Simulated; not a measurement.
# Ca3Zr: a trial structure relaxed, part 3 of 3

Aim: relax Ca3Zr from this start, Cu3Au (L1_2) type (Pm-3m, No. 221), and see where it ends.

DFT PBE, scalar-relativistic, plane waves, PAW. The steps go on from the part before.

### Step 7. Random kick, then relaxation (candidate A)

Atoms are moved at random (σ = 0.1 Å a coordinate) and the cell is strained at random by about 1.5 %.

File input.yaml:

```yaml
crystal:
  lattice:
    - [5.1721276989, 0.0340384417, 0.0156562271]
    - [0.0340384417, 5.0581444516, -0.0176394714]
    - [0.0313124542, -0.0352789427, 10.0832744306]
  atoms:
    - { symbol: Ca, position: [0.9877423632, 0.5110039533, 0.2421503768] }
    - { symbol: Ca, position: [0.0249382097, 0.4934173327, 0.754454168] }
    - { symbol: Ca, position: [0.4951126426, 0.0049320086, 0.2485637606] }
    - { symbol: Ca, position: [0.517221976, -0.0201292193, 0.754276119] }
    - { symbol: Ca, position: [0.5024659361, 0.497602269, 0.4903106532] }
    - { symbol: Ca, position: [0.5049908539, 0.4821294588, 0.0069139098] }
    - { symbol: Zr, position: [0.014271175, 0.0164944302, -0.0040375062] }
    - { symbol: Zr, position: [-0.0467431564, 1.0145497668, 0.5073685188] }
basis:
  ecutwfc: 420
kpoints:
  mp_grid: { grid: [6, 6, 4] }
hamiltonian:
  xc: pbe
scf:
  occupations: { method: gaussian, width: 0.1 }
output:
  forces: true
  stress: true
  eigenvalues: true
relax:
  adjacent_minimum: "off"
  f_tol: 0.015
  max_steps: 120
  cell: { stress_tol: 0.15 }
```

Started as:

```
> dft run input.yaml --threads 1 --pin off --max-ram 2560MiB --backend cpu --events-out ev --progress --plain --runs-dir out
```

The log of the run:

```text
Warning: RAYON_NUM_THREADS=1 ignored (pool sized by the plan → 1); use --threads N
Engine: dft, x86_64-unknown-linux-gnu
Pseudopotentials: kind: paw
Pseudopotential: Ca, paw, valence charge 10, recommended cutoff 420 eV (normal), Ca.paw
Pseudopotential: Zr, paw, valence charge 12, recommended cutoff 420 eV (normal), Zr.paw
Functional definition: PBE
  parameter kappa = 0.804
  parameter beta = 0.06672455060314922
  exchange = pbe_x(kappa = kappa, mu = beta*pi^2/3)
  correlation = pbe_c(beta = beta)
Crystal: 8 atoms, lattice volume = 263.775 Å³
Basis set: ecut = 420 eV, 5161 PW (Γ), exchange–correlation on 72×72×144 points (8 copies of the dense FFT grid, shifted against one another)
Bands: 51, of which v1, the nominal top of the filled ones, is band 42 counted from 1 (41 counted from 0)
Symmetry: 1 space group operations
Space group: P1 (ITA 1), of the structure as read, at distance tolerance 6.4e-5 Å
k-points: 76 of 144 (time reversal used)
Non-local potential: Ca, projectors of the file, l = 0: 3, l = 1: 2, l = 2: 2
Non-local potential: Zr, projectors of the file, l = 0: 3, l = 1: 2, l = 2: 2, l = 3: 2
PAW form: soft (Blöchl's): semilocal exchange-correlation on the pseudo side does not see the compensation charge
PAW one-centre angular grid: Ca, 110 points (default); XC on 64 Gauss nodes
PAW one-centre angular grid: Zr, 590 points (default); XC on 64 Gauss nodes
Initial density: superposition of atomic densities (neutral atoms: chi_scale 0, normalization atom), corrected by the library's trained network
Initial wavefunctions: pseudopotential atomic-orbital guess
Functional: x = pbe(κ = 0.804, μ = 0.2195149727645171), c = pbe(β = 0.06672455060314922)
SCF iter   1: F=—  HF=-19265.076918 eV  |F-HF|=—  |Δ(HF+E_count)|=         —  Δρ=2.81e-3  dr2=3.98e-2  ethr=1.77e-3  ⟨swp⟩=9.1  Hψ=18042  notcnv=0
preconditioner: auto → Kerker (q_TF=auto, 2.255 Å⁻¹)  [metal: Δε(μ)=0.002 eV  Ē_g=1.855 eV  σ=0.100 eV  W_gap=0.01  n_scr=54 (ndim 8)  ℏωp=10.2 eV  f_vac=0.000  D(μ)=24.37/eV (n_scr^D=306)]
SCF iter   2: F=—  HF=-19265.078014 eV  |F-HF|=—  |Δ(HF+E_count)|=   1.10e-3  Δρ=1.56e-3  dr2=9.92e-3  ethr=4.73e-5  ⟨swp⟩=2.0  Hψ=4847  notcnv=0  defer=1
SCF iter   3: F=—  HF=-19265.077236 eV  |F-HF|=—  |Δ(HF+E_count)|=   7.78e-4  Δρ=4.37e-4  dr2=2.08e-3  ethr=1.18e-5  ⟨swp⟩=2.0  Hψ=4421  notcnv=0  defer=1
SCF iter   4: F=—  HF=-19265.077122 eV  |F-HF|=—  |Δ(HF+E_count)|=   1.14e-4  Δρ=1.55e-4  dr2=1.98e-4  ethr=2.47e-6  ⟨swp⟩=1.1  Hψ=3819  notcnv=0  defer=1
SCF iter   5: F=—  HF=-19265.077114 eV  |F-HF|=—  |Δ(HF+E_count)|=   8.39e-6  Δρ=4.80e-5  dr2=1.22e-5  ethr=2.35e-7  ⟨swp⟩=2.0  Hψ=6929  notcnv=0  defer=1
SCF iter   6: F=—  HF=-19265.077316 eV  |F-HF|=—  |Δ(HF+E_count)|=   2.02e-4  Δρ=1.33e-5  dr2=1.22e-6  ethr=1.45e-8  ⟨swp⟩=2.0  Hψ=4565  notcnv=0  defer=1
SCF iter   7: F=-19265.077315 eV  HF=-19265.077316 eV  |F-HF|=6.23e-8  |Δ(HF+E_count)|=  1.86e-10  Δρ=3.28e-6  dr2=8.32e-8  ethr=1.19e-10  ⟨swp⟩=8.4  Hψ=17324  notcnv=0
SCF 1 converged in 7 iterations: F = -19265.077315 eV  dr2 = 8.32e-8
relax step   1: F+E_penalty+E_count = -19265.07731548 eV  Δ(F+E_penalty+E_count) = +0.000e0 eV  max|allowed force component| = 6.944e-1 eV/Å  Δτ_max = 0.0000 Å  P = +1.361 GPa  Ω = 263.775 Å³  (7 SCF iters, dr2 threshold 1.00e-7 eV, accepted)
Crystal: 8 atoms, lattice volume = 272.991 Å³
Basis set: ecut = 420 eV, 5317 PW (Γ), exchange–correlation on 72×72×144 points (8 copies of the dense FFT grid, shifted against one another)
Initial density: handed on by an earlier stage of this run
Initial wavefunctions: those handed on with the density
SCF iter   1: F=—  HF=-19265.426348 eV  |F-HF|=—  |Δ(HF+E_count)|=         —  Δρ=1.10e-2  dr2=3.24e0  ethr=3.10e-3  ⟨swp⟩=9.2  Hψ=14560  notcnv=0
preconditioner: auto → Kerker (q_TF=auto, 2.242 Å⁻¹)  [metal: Δε(μ)=0.001 eV  Ē_g=1.847 eV  σ=0.100 eV  W_gap=0.01  n_scr=54 (ndim 8)  ℏωp=10.1 eV  f_vac=0.000  D(μ)=24.68/eV (n_scr^D=304)]
SCF iter   2: F=—  HF=-19265.343525 eV  |F-HF|=—  |Δ(HF+E_count)|=   8.28e-2  Δρ=3.03e-3  dr2=9.88e-2  ethr=3.10e-3  ⟨swp⟩=1.0  Hψ=4484  notcnv=0  defer=2
SCF iter   3: F=—  HF=-19265.333649 eV  |F-HF|=—  |Δ(HF+E_count)|=   9.88e-3  Δρ=1.61e-3  dr2=2.39e-2  ethr=1.18e-4  ⟨swp⟩=1.1  Hψ=3827  notcnv=0  defer=16
SCF iter   4: F=—  HF=-19265.330257 eV  |F-HF|=—  |Δ(HF+E_count)|=   3.39e-3  Δρ=3.15e-4  dr2=5.15e-4  ethr=2.85e-5  ⟨swp⟩=2.0  Hψ=4607  notcnv=0  defer=16
SCF iter   5: F=—  HF=-19265.330354 eV  |F-HF|=—  |Δ(HF+E_count)|=   9.67e-5  Δρ=1.02e-4  dr2=6.92e-5  ethr=6.13e-7  ⟨swp⟩=2.3  Hψ=5211  notcnv=0  defer=28
SCF iter   6: F=—  HF=-19265.330349 eV  |F-HF|=—  |Δ(HF+E_count)|=   4.50e-6  Δρ=2.38e-5  dr2=3.17e-6  ethr=8.24e-8  ⟨swp⟩=2.3  Hψ=5310  notcnv=0  defer=34
SCF iter   7: F=-19265.330349 eV  HF=-19265.330349 eV  |F-HF|=1.65e-7  |Δ(HF+E_count)|=   1.54e-7  Δρ=7.59e-6  dr2=2.91e-7  ethr=9.52e-10  ⟨swp⟩=10.4  Hψ=17871  notcnv=0
SCF 2 converged in 7 iterations: F = -19265.330349 eV  dr2 = 2.91e-7
relax step   2: F+E_penalty+E_count = -19265.33034912 eV  Δ(F+E_penalty+E_count) = -2.530e-1 eV  max|allowed force component| = 1.405e-1 eV/Å  Δτ_max = 0.1948 Å  P = +0.204 GPa  Ω = 272.991 Å³  energy of the carried Pulay correction = -3.977e-4 eV  (7 SCF iters, dr2 threshold 8.00e-7 eV, accepted)
Crystal: 8 atoms, lattice volume = 275.544 Å³
Basis set: ecut = 420 eV, 5381 PW (Γ), exchange–correlation on 72×72×144 points (8 copies of the dense FFT grid, shifted against one another)
iter 1 solved again at ethr=2.31e-4 eV; its pass at ethr=3.10e-3 eV (dr2=1.94e-1 eV) is discarded
SCF iter   1: F=—  HF=-19265.347150 eV  |F-HF|=—  |Δ(HF+E_count)|=         —  Δρ=2.93e-3  dr2=2.16e-1  ethr=2.31e-4  ⟨swp⟩=1.0  Hψ=18415  notcnv=0
preconditioner: auto → Kerker (q_TF=auto, 2.238 Å⁻¹)  [metal: Δε(μ)=0.000 eV  Ē_g=1.835 eV  σ=0.100 eV  W_gap=0.00  n_scr=54 (ndim 8)  ℏωp=10.0 eV  f_vac=0.000  D(μ)=26.51/eV (n_scr^D=344)]
SCF iter   2: F=—  HF=-19265.342202 eV  |F-HF|=—  |Δ(HF+E_count)|=   4.95e-3  Δρ=7.97e-4  dr2=3.56e-3  ethr=2.31e-4  ⟨swp⟩=1.0  Hψ=3876  notcnv=0
SCF iter   3: F=—  HF=-19265.341825 eV  |F-HF|=—  |Δ(HF+E_count)|=   3.77e-4  Δρ=4.51e-4  dr2=1.22e-3  ethr=4.24e-6  ⟨swp⟩=1.0  Hψ=3878  notcnv=0
SCF iter   4: F=—  HF=-19265.341685 eV  |F-HF|=—  |Δ(HF+E_count)|=   1.40e-4  Δρ=9.44e-5  dr2=4.97e-5  ethr=1.45e-6  ⟨swp⟩=2.0  Hψ=4567  notcnv=0
SCF iter   5: F=—  HF=-19265.341791 eV  |F-HF|=—  |Δ(HF+E_count)|=   1.06e-4  Δρ=3.29e-5  dr2=9.34e-6  ethr=5.92e-8  ⟨swp⟩=2.2  Hψ=6407  notcnv=0
SCF iter   6: F=-19265.341790 eV  HF=-19265.341791 eV  |F-HF|=4.51e-7  |Δ(HF+E_count)|=   4.20e-7  Δρ=9.61e-6  dr2=6.20e-7  ethr=9.52e-10  ⟨swp⟩=8.0  Hψ=18221  notcnv=0
SCF 3 converged in 6 iterations: F = -19265.341790 eV  dr2 = 6.20e-7
relax step   3: F+E_penalty+E_count = -19265.34179025 eV  Δ(F+E_penalty+E_count) = -1.144e-2 eV  max|allowed force component| = 4.821e-3 eV/Å  Δτ_max = 0.0680 Å  P = -0.048 GPa  Ω = 275.544 Å³  energy of the carried Pulay correction = -5.055e-4 eV  (6 SCF iters, dr2 threshold 8.00e-7 eV, accepted)
Initial wavefunctions: pseudopotential atomic-orbital guess (no wavefunctions were taken with the density)
iter 1 solved again at ethr=4.16e-7 eV; its pass at ethr=3.10e-3 eV (dr2=3.49e-4 eV) is discarded
SCF iter   1: F=—  HF=-19265.342213 eV  |F-HF|=—  |Δ(HF+E_count)|=         —  Δρ=4.76e-5  dr2=1.27e-6  ethr=4.16e-7  ⟨swp⟩=4.6  Hψ=28291  notcnv=0
preconditioner: auto → Kerker (q_TF=auto, 2.238 Å⁻¹)  [metal: Δε(μ)=0.001 eV  Ē_g=1.838 eV  σ=0.100 eV  W_gap=0.00  n_scr=54 (ndim 8)  ℏωp=10.0 eV  f_vac=0.000  D(μ)=26.59/eV (n_scr^D=344)]
SCF iter   2: F=—  HF=-19265.342328 eV  |F-HF|=—  |Δ(HF+E_count)|=   1.15e-4  Δρ=2.43e-5  dr2=2.99e-7  ethr=1.51e-9  ⟨swp⟩=2.4  Hψ=6431  notcnv=0
SCF iter   3: F=—  HF=-19265.342329 eV  |F-HF|=—  |Δ(HF+E_count)|=   1.17e-6  Δρ=2.96e-6  dr2=5.59e-8  ethr=3.56e-10  ⟨swp⟩=2.0  Hψ=7149  notcnv=0
SCF iter   4: F=—  HF=-19265.342329 eV  |F-HF|=—  |Δ(HF+E_count)|=   2.26e-9  Δρ=1.10e-6  dr2=5.46e-9  ethr=6.66e-11  ⟨swp⟩=1.0  Hψ=3875  notcnv=0
SCF iter   5: F=—  HF=-19265.342329 eV  |F-HF|=—  |Δ(HF+E_count)|=  2.55e-10  Δρ=4.23e-7  dr2=1.89e-9  ethr=6.50e-12  ⟨swp⟩=2.0  Hψ=4420  notcnv=0
SCF iter   6: F=-19265.342329 eV  HF=-19265.342329 eV  |F-HF|=2.18e-11  |Δ(HF+E_count)|=  2.18e-11  Δρ=9.18e-8  dr2=3.39e-11  ethr=1.00e-12  ⟨swp⟩=4.7  Hψ=11632  notcnv=0
the search or the solves at the SCF's close seem to have found levels that the self-consistency loop had missed (the run counts 1). By its estimate they hold under 1e-12 electrons; where the run keeps them, the occupations were computed again with them
SCF 4 converged in 6 iterations: F = -19265.342329 eV  dr2 = 3.39e-11
relax step   4: F+E_penalty+E_count = -19265.34232932 eV  Δ(F+E_penalty+E_count) = -5.391e-4 eV  max|allowed force component| = 4.833e-3 eV/Å  Δτ_max = 0.0000 Å  P = -0.047 GPa  Ω = 275.544 Å³  stress off target by 6.85e-2 GPa  SCF on the basis re-selected at this cell (its energy is not comparable with the rows above)  (6 SCF iters)
basis re-selected at this cell: Δ(F+E_penalty+E_count) = -5.391e-4 eV, ΔP = +0.001 GPa vs the last step (what re-selecting the basis moved, of the pressure what is left beyond the Pulay correction that the steps carried, after the strain that the cell walked since its last selection, with what the two solves' SCF thresholds leave and, on support functions, any second-order correction that the steps lacked; it is no measure of the basis error at this ecutwfc). This SCF's stress stands 6.85e-2 GPa from its target on what of the cell is left free (relax.cell.stress_tol is 1.50e-1 GPa) and its largest allowed force component is 4.83e-3 eV/Å (relax.f_tol is 1.50e-2 eV/Å): within both
SCF converged after 6 iterations
Free energy (F): -19265.342329 eV
Harris-Foulkes:  -19265.342329 eV  (|F-HF|=2.18e-11)
Internal energy: -19265.209399 eV  (E = F + TS)
E sigma→0 (E₀):  -19265.275864 eV
Entropy (-TS):   -0.132930 eV (-16.616 meV/atom)
Fermi energy:    6.877952 eV
--- Per-component energies (eV) ---
  E_band       = -1268.800476
  E_kinetic    = 2319.666992
  E_local      = -6370.357965  (includes V_loc(G=0)·N_el)
  E_nonlocal   = 547.306540
  E_hartree    = 2089.539763
  E_xc         = -1136.649559
  E_vxc        = -1395.465310  (∫ρ·V_xc dr)
  E_paw        = -11058.710644  (= ΣΔE_a)
  E_vpaw       = -549.030321  (= ΣTr[D̂ρ^β])
  E_aug_tail   = 0.000012  (compensation charges beyond the density's cutoff)
  E_ewald      = -5656.004539
  E_smearing   = -0.132930  (= −TS)
  E_closure    = -0.000000  (closes the sum)
  Σ components = -19265.342329   (vs F -19265.342329, Δ=0.00e0)
--- Forces (eV/Å), atoms counted from 1 ---
  atom   1  Ca     0.00118391    -0.00076404     0.00154708
  atom   2  Ca     0.00215232     0.00151919    -0.00049251
  atom   3  Ca     0.00062133    -0.00034781     0.00019625
  atom   4  Ca     0.00007076    -0.00120706    -0.00102281
  atom   5  Ca     0.00062093    -0.00014714    -0.00254651
  atom   6  Ca    -0.00112865     0.00155857     0.00157443
  atom   7  Zr    -0.00483260    -0.00222805     0.00364806
  atom   8  Zr     0.00131208     0.00161633    -0.00290396
  max |Σ_I F_I| component: 7.38e-8 eV/Å
--- Stress (GPa, compression-positive) ---
       -0.062505      -0.012770      -0.002047
       -0.012770      -0.039094       0.012054
       -0.002047       0.012054      -0.040085
  P = ⅓ Tr σ = -0.0472 GPa (-0.472 kbar)
--- Band table (eV; the first three rows and the last of 76) ---
  k-point 0: bands = ["-42.5860", "-42.5851", "-34.3705", "-34.3552", "-34.3530", "-34.3393", "-34.3247", "-34.3183", "-20.5870", "-20.5856", "-20.5798", "-20.5787", "-20.5644", "-20.5634", "-15.4906", "-15.4892", "-15.4719", "-15.4529", "-15.4387", "-15.4288", "-15.3662", "-15.3543", "-15.3465", "-15.3290", "-15.3276", "-15.3258", "-15.3226", "-15.2998", "-15.2972", "-15.2866", "-15.2858", "-15.2820", "2.5533", "4.0024", "4.3131", "5.7911", "5.8004", "6.2280", "6.3449", "6.7154", "6.7218", "6.7476", "6.8795", "6.9557", "7.1236", "7.1554", "7.8135", "7.9359", "7.9565", "8.3187", "8.4956"]
  k-point 1: bands = ["-42.5860", "-42.5851", "-34.3693", "-34.3600", "-34.3483", "-34.3402", "-34.3247", "-34.3184", "-20.5869", "-20.5858", "-20.5797", "-20.5788", "-20.5644", "-20.5635", "-15.4853", "-15.4844", "-15.4680", "-15.4595", "-15.4446", "-15.4442", "-15.3505", "-15.3483", "-15.3424", "-15.3304", "-15.3285", "-15.3277", "-15.3216", "-15.2979", "-15.2964", "-15.2937", "-15.2874", "-15.2846", "2.6629", "3.4870", "4.8843", "5.7772", "5.8626", "6.2402", "6.2488", "6.7396", "6.7612", "6.7711", "6.8492", "6.8606", "6.9153", "7.0430", "7.8868", "8.0216", "8.1196", "8.2391", "8.4318"]
  k-point 2: bands = ["-42.5860", "-42.5851", "-34.3672", "-34.3638", "-34.3450", "-34.3418", "-34.3247", "-34.3184", "-20.5867", "-20.5860", "-20.5797", "-20.5789", "-20.5643", "-20.5635", "-15.4760", "-15.4710", "-15.4685", "-15.4671", "-15.4598", "-15.4547", "-15.3377", "-15.3361", "-15.3361", "-15.3344", "-15.3341", "-15.3294", "-15.3138", "-15.3091", "-15.2953", "-15.2943", "-15.2894", "-15.2889", "2.9829", "2.9842", "5.4845", "5.4858", "6.0415", "6.0431", "6.4483", "6.4502", "6.7884", "6.7888", "6.8353", "6.8355", "6.8852", "6.8873", "8.0596", "8.0604", "8.2217", "8.2226", "8.2595"]
  k-point 75: bands = ["-42.5859", "-42.5851", "-34.3542", "-34.3532", "-34.3526", "-34.3478", "-34.3294", "-34.3230", "-20.5868", "-20.5861", "-20.5820", "-20.5812", "-20.5661", "-20.5653", "-15.5511", "-15.5472", "-15.4213", "-15.4183", "-15.4158", "-15.4150", "-15.3965", "-15.3944", "-15.3691", "-15.3668", "-15.3312", "-15.3250", "-15.2959", "-15.2928", "-15.2834", "-15.2798", "-15.2629", "-15.2565", "5.3146", "5.3160", "5.4056", "5.4061", "5.5870", "5.5882", "5.5900", "5.5912", "7.0516", "7.0542", "7.0556", "7.0582", "7.1309", "7.1322", "7.3272", "7.3311", "7.9926", "7.9941", "8.1840"]
--- Relaxed structure (3 steps of the walk, 3 accepted, 1 SCFs on fresh bases) ---
  F+E_penalty+E_count = -19265.34232932 eV   max|allowed force component| = 4.833e-3 eV/Å   (the final SCF, on the basis selected at the relaxed cell)
  cell:  # Å, volume = 275.5436 Å³
    - [5.236300791032375, 0.001555208228738962, 0.00010782102327023396]
    - [0.0021568244118289302, 5.140353537522062, -0.0015910806362742225]
    - [0.000934589235280045, -0.0033171240274029665, 10.237003168125439]
  atoms:
    - { symbol: Ca, position: [0.9999381199995772, 0.5000908497490317, 0.24994538759816817] }
    - { symbol: Ca, position: [-0.0001070027995670256, 0.4998920780388406, 0.7500243950119305] }
    - { symbol: Ca, position: [0.4999612284600738, 3.634320435842104e-5, 0.24999242428139593] }
    - { symbol: Ca, position: [0.4999829878297429, 1.5786115932625642e-5, 0.7500377909734931] }
    - { symbol: Ca, position: [0.49979543118609554, 0.4999642933246334, 0.5001053359929689] }
    - { symbol: Ca, position: [0.5002196706109149, 0.499978854128234, -8.071327556229893e-5] }
    - { symbol: Zr, position: [0.000483347887321136, 0.00019279370766915155, -0.0002644466152128459] }
    - { symbol: Zr, position: [-0.0002737830741585991, 0.9998290018313001, 0.5002398260328187] }
```

Wall time 3 min (1 thread of Intel Xeon 6975P-C (Granite Rapids), shared host); peak memory 0.98 GiB.

Step by step:

```
step  E - E(step 1) (eV/cell)  largest force component (eV/Å)  pressure (GPa)  volume (Å³)
   1                   0.0000                          0.6944            1.36       263.77
   2                  -0.2530                          0.1405            0.20       272.99
   3                  -0.2645                          0.0048           -0.05       275.54
   4                  -0.2650                          0.0048           -0.05       275.54
```

Step 1 is the start. Step 4 repeats the geometry before it on a plane-wave basis chosen anew for that cell, so its energy need not be comparable with the rows above.

|  | before | after | change |
| --- | --- | --- | --- |
| a (Å) | 5.172 | 5.236 | +1.2 % |
| b (Å) | 5.058 | 5.140 | +1.6 % |
| c (Å) | 10.083 | 10.237 | +1.5 % |
| α (°) | 90.40 | 90.04 | -0.4 % |
| β (°) | 89.65 | 89.99 | +0.4 % |
| γ (°) | 89.24 | 89.96 | +0.8 % |
| volume (Å³/atom) | 32.97 | 34.44 | +4.5 % |
| shortest distance (Å) | 3.356 | 3.625 | +8.0 % |
| space group (0.01 Å) | P1 | Pmmm | changed |

Against the unmoved cell on the same mesh the energy changed by +0.1 meV/atom and the volume by +0.2 %; the space group found is P4/mmm at a tolerance of 0.1 Å. 

### Step 8. What came out

This closing draws on all 3 parts.

Formation energies count from the elements, computed with the same settings in runs not shown here.

Rows marked E are candidates relaxed earlier by the same steps.

| candidate | start | space group at the end | atoms | volume (Å³/atom) | energy above the lowest (meV/atom) | gap on the mesh (eV) | formation energy (eV/atom) |
| --- | --- | --- | --- | --- | --- | --- | --- |
| E1 | BiF3 (D0_3) type (Fm-3m, No. 225) | Fm-3m | 4 | 33.93 | 0.0 | 0.00 | +0.403 |
| A | Cu3Au (L1_2) type (Pm-3m, No. 221) | Pm-3m | 4 | 34.39 | 42.4 | 0.00 | +0.445 |
| E2 | Cu3Pd type (P4/mmm, No. 123) | Pm-3m | 4 | 34.39 | 42.4 | 0.00 | +0.445 |

E1 (Fm-3m) is lowest, 42 meV/atom under A. Other structures, not tried here, may lie lower. The lowest formation energy here, +0.40 eV/atom, is positive, so the elements lie lower than the structures tried; another structure of the compound can lie lower.
